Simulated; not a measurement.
# ClF₂HSi: a reaction over two bond lengths

Aim: map the energy of the system F₂Si + ClH over two coordinates, and find its wells, ridges and stiffness.

Program: an electronic-structure code. Level of theory: RKS r2SCAN0-D4/def2-SVP. These are calculated values, not measurements.

**1. Reference run: ClF₂HSi, relaxed**

input.yaml

```yaml
crystal:
  periodic: [false, false, false]
  atoms:
    - { symbol: Si, position_ang: [0.306504, -0.288086, 0.487858] }
    - { symbol: F, position_ang: [-1.027998, -0.488631, 1.38916] }
    - { symbol: F, position_ang: [0.545206, -1.683979, -0.304412] }
    - { symbol: H, position_ang: [0.671823, 1.087019, -0.143171] }
    - { symbol: Cl, position_ang: [-0.495536, 1.373677, -1.429436] }
basis:
  gaussian: { orbitals: def2-SVP }
hamiltonian:
  xc: { name: r2SCAN0 }
  dispersion: d4
output:
  forces: true
relax:
  f_tol: 0.02
  max_steps: 120
  constraints: [{ distance: [0, 3] }, { distance: [0, 4] }, { distance: [3, 4] }]
  escape_saddle: false
```

Run with:

```
$ dft run input.yaml --threads 1 --pin off --max-ram 2560MiB --backend cpu --events-out ev --progress --plain --runs-dir out
```

The log of the run:

```text
Warning: RAYON_NUM_THREADS=1 ignored (pool sized by the plan → 1); use --threads N
The last accepted step is kept in <dir> (removed where the run ends without a failure and the disk answers)
Engine: dft, aarch64-unknown-linux-gnu
Functional definition: r2SCAN0
  parameter a = 0.25
  parameter k0 = 0.174
  parameter k1 = 0.065
  parameter a1 = 4.9479
  exchange = (1 - a)*r2scan_x(k0 = k0, k1 = k1, a1 = a1) + a*exact_x
  correlation = r2scan_c
670 factors; integrals over basis functions are off by at most 3.8e-4 eV
mean field evaluation 1: about -25833.1160 eV, gradient 4.0e1 eV
mean field evaluation 2: about -25828.5456 eV, gradient 6.1e1 eV
mean field evaluation 4: about -25836.0718 eV, gradient 2.6e0 eV
mean field evaluation 8: about -25836.0980 eV, gradient 5.8e-2 eV
mean field -25836.09805288 eV, -949.4590911071 hartree, gradient 6.5e-5 eV, S^2 0.000000; 0 other end points of the search recorded, 0 dependent functions left out
the calculation of the forces begins
reference -25836.09805837 eV, -949.4590913088 hartree; 25, 25 occupied and 44, 44 virtual orbitals, 670 factors
relax step   1: F+E_penalty+E_count = -25836.12538818 eV  Δ(F+E_penalty+E_count) = +0.000e0 eV  max|allowed force component| = 8.603e-1 eV/Å  Δτ_max = 0.0000 Å  (25 SCF iters, accepted)
  distance Si 0 - H 3 held at 1.556461 Å   reaction = -7.3330e-1 eV/Å
  distance Si 0 - Cl 4 held at 2.660966 Å   reaction = +9.3686e-1 eV/Å
  distance H 3 - Cl 4 held at 1.760505 Å   reaction = +1.4466e-1 eV/Å
these checks for a lower state are left out or cut short: starts, cluster_reference, orbital_swaps, neighbouring_geometries, increment
670 factors; integrals over basis functions are off by at most 3.8e-4 eV
mean field evaluation 16: about -25836.1097 eV, gradient 1.4e0 eV
mean field -25836.11942715 eV, -949.4598765969 hartree, gradient 1.1e-5 eV, S^2 0.000000; 0 other end points of the search recorded, 0 dependent functions left out
the calculation of the forces begins
reference -25836.11943266 eV, -949.4598767995 hartree; 25, 25 occupied and 44, 44 virtual orbitals, 670 factors
relax step   2: F+E_penalty+E_count = -25836.14676191 eV  Δ(F+E_penalty+E_count) = -2.137e-2 eV  max|allowed force component| = 5.083e-1 eV/Å  Δτ_max = 0.0139 Å  (29 SCF iters, accepted)
  distance Si 0 - H 3 held at 1.556461 Å   reaction = -4.7985e-1 eV/Å
  distance Si 0 - Cl 4 held at 2.660966 Å   reaction = +9.0952e-1 eV/Å
  distance H 3 - Cl 4 held at 1.760505 Å   reaction = +1.3641e-1 eV/Å
these checks for a lower state are left out or cut short: starts, cluster_reference, orbital_swaps, neighbouring_geometries, increment
670 factors; integrals over basis functions are off by at most 3.7e-4 eV
mean field -25836.12807982 eV, -949.4601945769 hartree, gradient 1.0e-5 eV, S^2 0.000000; 0 other end points of the search recorded, 0 dependent functions left out
the calculation of the forces begins
reference -25836.12808535 eV, -949.4601947801 hartree; 25, 25 occupied and 44, 44 virtual orbitals, 670 factors
relax step   3: F+E_penalty+E_count = -25836.15548277 eV  Δ(F+E_penalty+E_count) = -8.721e-3 eV  max|allowed force component| = 8.396e-2 eV/Å  Δτ_max = 0.0224 Å  (29 SCF iters, accepted)
  distance Si 0 - H 3 held at 1.556461 Å   reaction = -1.5713e-1 eV/Å
  distance Si 0 - Cl 4 held at 2.660966 Å   reaction = +9.2726e-1 eV/Å
  distance H 3 - Cl 4 held at 1.760505 Å   reaction = +1.8360e-1 eV/Å
these checks for a lower state are left out or cut short: starts, cluster_reference, orbital_swaps, neighbouring_geometries, increment
670 factors; integrals over basis functions are off by at most 3.7e-4 eV
mean field evaluation 32: about -25836.1293 eV, gradient 7.1e-2 eV
mean field -25836.12926212 eV, -949.4602380256 hartree, gradient 1.2e-5 eV, S^2 0.000000; 0 other end points of the search recorded, 0 dependent functions left out
the calculation of the forces begins
reference -25836.12926766 eV, -949.4602382292 hartree; 25, 25 occupied and 44, 44 virtual orbitals, 670 factors
relax step   4: F+E_penalty+E_count = -25836.15661610 eV  Δ(F+E_penalty+E_count) = -1.133e-3 eV  max|allowed force component| = 1.533e-2 eV/Å  Δτ_max = 0.0162 Å  (30 SCF iters, accepted)
  distance Si 0 - H 3 held at 1.556461 Å   reaction = -1.4182e-1 eV/Å
  distance Si 0 - Cl 4 held at 2.660966 Å   reaction = +9.0115e-1 eV/Å
  distance H 3 - Cl 4 held at 1.760505 Å   reaction = +1.3880e-1 eV/Å
670 factors; integrals over basis functions are off by at most 3.7e-4 eV
mean field -25836.12926212 eV, -949.4602380256 hartree, gradient 1.2e-5 eV, S^2 0.000000; 1 other end points of the search recorded, 0 dependent functions left out
the calculation of the forces begins
reference -25836.12926766 eV, -949.4602382292 hartree; 25, 25 occupied and 44, 44 virtual orbitals, 670 factors
Total energy: -25836.15662164 eV, -949.4612434693 hartree
Atom 0 at     0.294687    -0.291904     0.479680 Å, force    -0.289870     0.443328    -0.582078 eV/Å
Atom 1 at    -1.005334    -0.502749     1.376968 Å, force    -0.012189     0.009826     0.001006 eV/Å
Atom 2 at     0.533801    -1.672177    -0.280132 Å, force     0.002947    -0.001623    -0.015325 eV/Å
Atom 3 at     0.669072     1.084245    -0.143713 Å, force    -0.055331     0.149586    -0.156948 eV/Å
Atom 4 at    -0.492227     1.382585    -1.432804 Å, force     0.354443    -0.601117     0.753345 eV/Å
Dipole moment:     0.401717    -0.149293     0.478446 e Å
```

Wall time 16 s (1 thread of Arm Neoverse V2, shared host); peak memory 0.15 GiB.

Step by step:

```tsv
step	energy from step 1 (eV)	largest force component (eV/Å)
1	0.0000	0.8603
2	-0.0214	0.5083
3	-0.0301	0.0840
4	-0.0312	0.0153
```

Distances of close pairs at the start and the end, largest changes first:

```tsv
bond	before (Å)	after (Å)	change (Å)
Si1–F2	1.623	1.594	-0.029
Si1–F3	1.623	1.594	-0.029
Si1–H4	1.556	1.556	+0.000
```

**2. Plan of the scan**

- distance Si1–Cl5 (bond that forms): 9 values from 1.917 to 3.717 Å
- distance H4–Cl5 (bond that breaks): 9 values from 1.197 to 2.697 Å

Relaxed at each point: all other coordinates. Energies count from a guessed transition structure relaxed with its forming and breaking bonds held. Points are written as (first, second).

Of the runs on the grid, 3 are shown in the steps below; the others differ only in the two coordinates.

**3. Grid point (2.051 Å, 2.697 Å)**

input.yaml

```yaml
crystal:
  periodic: [false, false, false]
  atoms:
    - { symbol: Si, position_ang: [0.068218, -0.033341, 0.086884] }
    - { symbol: F, position_ang: [-0.9281, -0.334712, 1.289637] }
    - { symbol: F, position_ang: [0.579163, -1.479911, -0.333189] }
    - { symbol: H, position_ang: [1.109764, 0.873443, 0.414363] }
    - { symbol: Cl, position_ang: [-0.829043, 0.97452, -1.4577] }
basis:
  gaussian: { orbitals: def2-SVP }
hamiltonian:
  xc: { name: r2SCAN0 }
  dispersion: d4
output:
  forces: true
relax:
  f_tol: 0.02
  max_steps: 50
  escape_saddle: false
  constraints: [{ distance: [0, 4] }, { distance: [3, 4] }]
scf:
  lower_state_search: "off"
```

Run with:

```
$ dft run input.yaml --threads 1 --pin off --max-ram 2560MiB --backend cpu --events-out ev --progress --plain --runs-dir out
```

The log of the run:

```text
Warning: RAYON_NUM_THREADS=1 ignored (pool sized by the plan → 1); use --threads N
[... 9 set-up lines as earlier in the session ...]
these checks for a lower state are left out or cut short: stability, starts, cluster_reference, orbital_swaps, neighbouring_geometries, increment
668 factors; integrals over basis functions are off by at most 3.6e-4 eV
mean field evaluation 1: about -25837.3734 eV, gradient 3.7e1 eV
mean field evaluation 2: about -25835.8009 eV, gradient 4.9e1 eV
mean field evaluation 4: about -25839.4231 eV, gradient 6.2e-1 eV
mean field evaluation 8: about -25839.4289 eV, gradient 4.7e-3 eV
mean field evaluation 16: about -25839.4289 eV, gradient 2.1e-6 eV
mean field -25839.42887162 eV, -949.5814964380 hartree, gradient 2.1e-6 eV, S^2 0.000000; 0 other end points of the search recorded, 0 dependent functions left out
the calculation of the forces begins
reference -25839.42887660 eV, -949.5814966212 hartree; 25, 25 occupied and 44, 44 virtual orbitals, 668 factors
relax step   1: F+E_penalty+E_count = -25839.45630562 eV  Δ(F+E_penalty+E_count) = +0.000e0 eV  max|allowed force component| = 4.246e-1 eV/Å  Δτ_max = 0.0000 Å  (14 SCF iters, accepted)
  distance Si 0 - Cl 4 held at 2.051000 Å   reaction = +1.0260e0 eV/Å
  distance H 3 - Cl 4 held at 2.697000 Å   reaction = -9.2892e-1 eV/Å
these checks for a lower state are left out or cut short: stability, starts, cluster_reference, orbital_swaps, neighbouring_geometries, increment
668 factors; integrals over basis functions are off by at most 3.8e-4 eV
mean field -25839.44370214 eV, -949.5820414496 hartree, gradient 2.0e-6 eV, S^2 0.000000; 0 other end points of the search recorded, 0 dependent functions left out
the calculation of the forces begins
reference -25839.44370713 eV, -949.5820416329 hartree; 25, 25 occupied and 44, 44 virtual orbitals, 668 factors
relax step   2: F+E_penalty+E_count = -25839.47116465 eV  Δ(F+E_penalty+E_count) = -1.486e-2 eV  max|allowed force component| = 2.436e-1 eV/Å  Δτ_max = 0.0201 Å  (19 SCF iters, accepted)
  distance Si 0 - Cl 4 held at 2.051000 Å   reaction = +1.0528e0 eV/Å
  distance H 3 - Cl 4 held at 2.697000 Å   reaction = -8.8322e-1 eV/Å
these checks for a lower state are left out or cut short: stability, starts, cluster_reference, orbital_swaps, neighbouring_geometries, increment
668 factors; integrals over basis functions are off by at most 3.9e-4 eV
mean field -25839.44885477 eV, -949.5822308053 hartree, gradient 2.1e-6 eV, S^2 0.000000; 0 other end points of the search recorded, 0 dependent functions left out
the calculation of the forces begins
reference -25839.44885976 eV, -949.5822309889 hartree; 25, 25 occupied and 44, 44 virtual orbitals, 668 factors
relax step   3: F+E_penalty+E_count = -25839.47632306 eV  Δ(F+E_penalty+E_count) = -5.158e-3 eV  max|allowed force component| = 6.601e-2 eV/Å  Δτ_max = 0.0168 Å  (18 SCF iters, accepted)
  distance Si 0 - Cl 4 held at 2.051000 Å   reaction = +1.0320e0 eV/Å
  distance H 3 - Cl 4 held at 2.697000 Å   reaction = -8.3759e-1 eV/Å
these checks for a lower state are left out or cut short: stability, starts, cluster_reference, orbital_swaps, neighbouring_geometries, increment
668 factors; integrals over basis functions are off by at most 3.9e-4 eV
mean field evaluation 32: about -25839.4435 eV, gradient 7.2e-1 eV
mean field -25839.44971644 eV, -949.5822624711 hartree, gradient 2.1e-6 eV, S^2 0.000000; 0 other end points of the search recorded, 0 dependent functions left out
the calculation of the forces begins
reference -25839.44972144 eV, -949.5822626549 hartree; 25, 25 occupied and 44, 44 virtual orbitals, 668 factors
relax step   4: F+E_penalty+E_count = -25839.47718527 eV  Δ(F+E_penalty+E_count) = -8.622e-4 eV  max|allowed force component| = 5.996e-2 eV/Å  Δτ_max = 0.0086 Å  (19 SCF iters, accepted)
  distance Si 0 - Cl 4 held at 2.051000 Å   reaction = +1.0878e0 eV/Å
  distance H 3 - Cl 4 held at 2.697000 Å   reaction = -8.7952e-1 eV/Å
these checks for a lower state are left out or cut short: stability, starts, cluster_reference, orbital_swaps, neighbouring_geometries, increment
668 factors; integrals over basis functions are off by at most 3.9e-4 eV
mean field -25839.44978975 eV, -949.5822651653 hartree, gradient 1.2e-6 eV, S^2 0.000000; 0 other end points of the search recorded, 0 dependent functions left out
the calculation of the forces begins
reference -25839.44979475 eV, -949.5822653490 hartree; 25, 25 occupied and 44, 44 virtual orbitals, 668 factors
relax step   5: F+E_penalty+E_count = -25839.47725658 eV  Δ(F+E_penalty+E_count) = -7.130e-5 eV  max|allowed force component| = 7.867e-3 eV/Å  Δτ_max = 0.0012 Å  (12 SCF iters, accepted)
  distance Si 0 - Cl 4 held at 2.051000 Å   reaction = +1.0798e0 eV/Å
  distance H 3 - Cl 4 held at 2.697000 Å   reaction = -8.8500e-1 eV/Å
Total energy: -25839.47726157 eV, -949.5832747361 hartree
Atom 0 at     0.069892    -0.051078     0.100958 Å, force    -0.479306     0.520985    -0.812810 eV/Å
Atom 1 at    -0.952934    -0.300886     1.295507 Å, force     0.003644     0.000253    -0.004394 eV/Å
Atom 2 at     0.595875    -1.477653    -0.372065 Å, force    -0.002318     0.004790     0.002057 eV/Å
Atom 3 at     1.117546     0.876190     0.419656 Å, force     0.641930    -0.022012     0.611736 eV/Å
Atom 4 at    -0.830376     0.953427    -1.444062 Å, force    -0.163951    -0.504015     0.203411 eV/Å
Dipole moment:     0.202400     0.135143     0.092619 e Å
Checks for a lower state left out: stability, starts, cluster_reference, orbital_swaps, neighbouring_geometries, increment
```

It took 11 s on 1 thread of Arm Neoverse V2, shared host; peak memory 0.13 GiB.

That is −320 kJ/mol from the zero.

**4. Point (2.917 Å, 1.197 Å)**

input.yaml

```yaml
crystal:
  periodic: [false, false, false]
  atoms:
    - { symbol: Si, position_ang: [0.407092, -0.721532, 0.892775] }
    - { symbol: F, position_ang: [-1.153656, -0.726483, 1.34048] }
    - { symbol: F, position_ang: [0.350822, -1.853516, -0.270069] }
    - { symbol: H, position_ang: [0.648564, 2.01892, -0.841809] }
    - { symbol: Cl, position_ang: [-0.252822, 1.28261, -1.12138] }
basis:
  gaussian: { orbitals: def2-SVP }
hamiltonian:
  xc: { name: r2SCAN0 }
  dispersion: d4
output:
  forces: true
relax:
  f_tol: 0.02
  max_steps: 50
  escape_saddle: false
  constraints: [{ distance: [0, 4] }, { distance: [3, 4] }]
scf:
  lower_state_search: "off"
```

Run with:

```
$ dft run input.yaml --threads 1 --pin off --max-ram 2560MiB --backend cpu --events-out ev --progress --plain --runs-dir out
```

The log of the run:

```text
Warning: RAYON_NUM_THREADS=1 ignored (pool sized by the plan → 1); use --threads N
[... 9 set-up lines as earlier in the session ...]
these checks for a lower state are left out or cut short: stability, starts, cluster_reference, orbital_swaps, neighbouring_geometries, increment
676 factors; integrals over basis functions are off by at most 4.4e-4 eV
mean field evaluation 1: about -25834.2295 eV, gradient 4.0e1 eV
mean field evaluation 2: about -25831.1766 eV, gradient 6.1e1 eV
mean field evaluation 4: about -25836.8271 eV, gradient 5.2e-1 eV
mean field evaluation 8: about -25836.8354 eV, gradient 6.4e-3 eV
mean field evaluation 16: about -25836.8354 eV, gradient 2.0e-6 eV
mean field -25836.83537978 eV, -949.4861873708 hartree, gradient 2.0e-6 eV, S^2 0.000000; 0 other end points of the search recorded, 0 dependent functions left out
the calculation of the forces begins
reference -25836.83538590 eV, -949.4861875956 hartree; 25, 25 occupied and 44, 44 virtual orbitals, 676 factors
relax step   1: F+E_penalty+E_count = -25836.86261143 eV  Δ(F+E_penalty+E_count) = +0.000e0 eV  max|allowed force component| = 2.690e-2 eV/Å  Δτ_max = 0.0000 Å  (13 SCF iters, accepted)
  distance Si 0 - Cl 4 held at 2.917001 Å   reaction = -1.5123e-1 eV/Å
  distance H 3 - Cl 4 held at 1.197000 Å   reaction = -3.6470e0 eV/Å
these checks for a lower state are left out or cut short: stability, starts, cluster_reference, orbital_swaps, neighbouring_geometries, increment
676 factors; integrals over basis functions are off by at most 4.7e-4 eV
mean field -25836.78490889 eV, -949.4843325999 hartree, gradient 2.5e-6 eV, S^2 0.000000; 0 other end points of the search recorded, 0 dependent functions left out
the calculation of the forces begins
reference -25836.78491488 eV, -949.4843328200 hartree; 25, 25 occupied and 44, 44 virtual orbitals, 676 factors
relax step   2: F+E_penalty+E_count = -25836.81259073 eV  Δ(F+E_penalty+E_count) = +5.002e-2 eV  max|allowed force component| = 6.076e-1 eV/Å  Δτ_max = 0.1491 Å  (18 SCF iters, rejected (line search))
  distance Si 0 - Cl 4 held at 2.917001 Å   reaction = +1.1253e-1 eV/Å
  distance H 3 - Cl 4 held at 1.197000 Å   reaction = -3.5366e0 eV/Å
these checks for a lower state are left out or cut short: stability, starts, cluster_reference, orbital_swaps, neighbouring_geometries, increment
676 factors; integrals over basis functions are off by at most 4.7e-4 eV
mean field -25836.82375541 eV, -949.4857601833 hartree, gradient 2.9e-6 eV, S^2 0.000000; 0 other end points of the search recorded, 0 dependent functions left out
the calculation of the forces begins
reference -25836.82376147 eV, -949.4857604058 hartree; 25, 25 occupied and 44, 44 virtual orbitals, 676 factors
relax step   3: F+E_penalty+E_count = -25836.85119723 eV  Δ(F+E_penalty+E_count) = +1.141e-2 eV  max|allowed force component| = 3.441e-1 eV/Å  Δτ_max = 0.0725 Å  (19 SCF iters, rejected (line search))
  distance Si 0 - Cl 4 held at 2.917001 Å   reaction = -1.1696e-2 eV/Å
  distance H 3 - Cl 4 held at 1.197000 Å   reaction = -3.5920e0 eV/Å
these checks for a lower state are left out or cut short: stability, starts, cluster_reference, orbital_swaps, neighbouring_geometries, increment
676 factors; integrals over basis functions are off by at most 4.5e-4 eV
mean field evaluation 32: about -25836.8266 eV, gradient 4.7e-2 eV
mean field -25836.83435113 eV, -949.4861495686 hartree, gradient 1.0e-6 eV, S^2 0.000000; 0 other end points of the search recorded, 0 dependent functions left out
the calculation of the forces begins
reference -25836.83435722 eV, -949.4861497924 hartree; 25, 25 occupied and 44, 44 virtual orbitals, 676 factors
relax step   4: F+E_penalty+E_count = -25836.86168262 eV  Δ(F+E_penalty+E_count) = +9.288e-4 eV  max|allowed force component| = 1.052e-1 eV/Å  Δτ_max = 0.0345 Å  (19 SCF iters, rejected (line search))
  distance Si 0 - Cl 4 held at 2.917001 Å   reaction = -9.2631e-2 eV/Å
  distance H 3 - Cl 4 held at 1.197000 Å   reaction = -3.6250e0 eV/Å
these checks for a lower state are left out or cut short: stability, starts, cluster_reference, orbital_swaps, neighbouring_geometries, increment
676 factors; integrals over basis functions are off by at most 4.4e-4 eV
mean field -25836.83583561 eV, -949.4862041222 hartree, gradient 2.4e-6 eV, S^2 0.000000; 0 other end points of the search recorded, 0 dependent functions left out
the calculation of the forces begins
reference -25836.83584171 eV, -949.4862043467 hartree; 25, 25 occupied and 44, 44 virtual orbitals, 676 factors
relax step   5: F+E_penalty+E_count = -25836.86309486 eV  Δ(F+E_penalty+E_count) = -4.834e-4 eV  max|allowed force component| = 1.160e-2 eV/Å  Δτ_max = 0.0136 Å  (19 SCF iters, accepted)
  distance Si 0 - Cl 4 held at 2.917001 Å   reaction = -1.3506e-1 eV/Å
  distance H 3 - Cl 4 held at 1.197000 Å   reaction = -3.6406e0 eV/Å
Total energy: -25836.86310097 eV, -949.4872061057 hartree
Atom 0 at     0.409062    -0.719547     0.894566 Å, force     0.035031    -0.096698     0.096980 eV/Å
Atom 1 at    -1.153466    -0.721527     1.336858 Å, force     0.003016     0.006859    -0.009150 eV/Å
Atom 2 at     0.352752    -1.846043    -0.273887 Å, force    -0.002350     0.011605    -0.000924 eV/Å
Atom 3 at     0.650012     2.006441    -0.836528 Å, force     2.760541     2.199910     0.868597 eV/Å
Atom 4 at    -0.258360     1.280674    -1.121012 Å, force    -2.796238    -2.121676    -0.955503 eV/Å
Dipole moment:     0.333431     0.518475    -0.062405 e Å
Checks for a lower state left out: stability, starts, cluster_reference, orbital_swaps, neighbouring_geometries, increment
```

Run time: 11 s. Hardware: 1 thread of Arm Neoverse V2, shared host; peak memory 0.13 GiB.

The steps of the relaxation: (the energy doesn't fall at every step)

```tsv
step	energy from step 1 (eV)	largest force component (eV/Å)
1	0.0000	0.0269
2	0.0500	0.6076
3	0.0114	0.3441
4	0.0009	0.1052
5	-0.0005	0.0116
```

Distances of close pairs at the start and the end, largest changes first:

```tsv
bond	before (Å)	after (Å)	change (Å)
Si1–F2	1.624	1.624	+0.000
Si1–F3	1.624	1.624	+0.000
H4–Cl5	1.197	1.197	+0.000
```

On the map this point reads −68 kJ/mol.

[end of part 1 of 2]
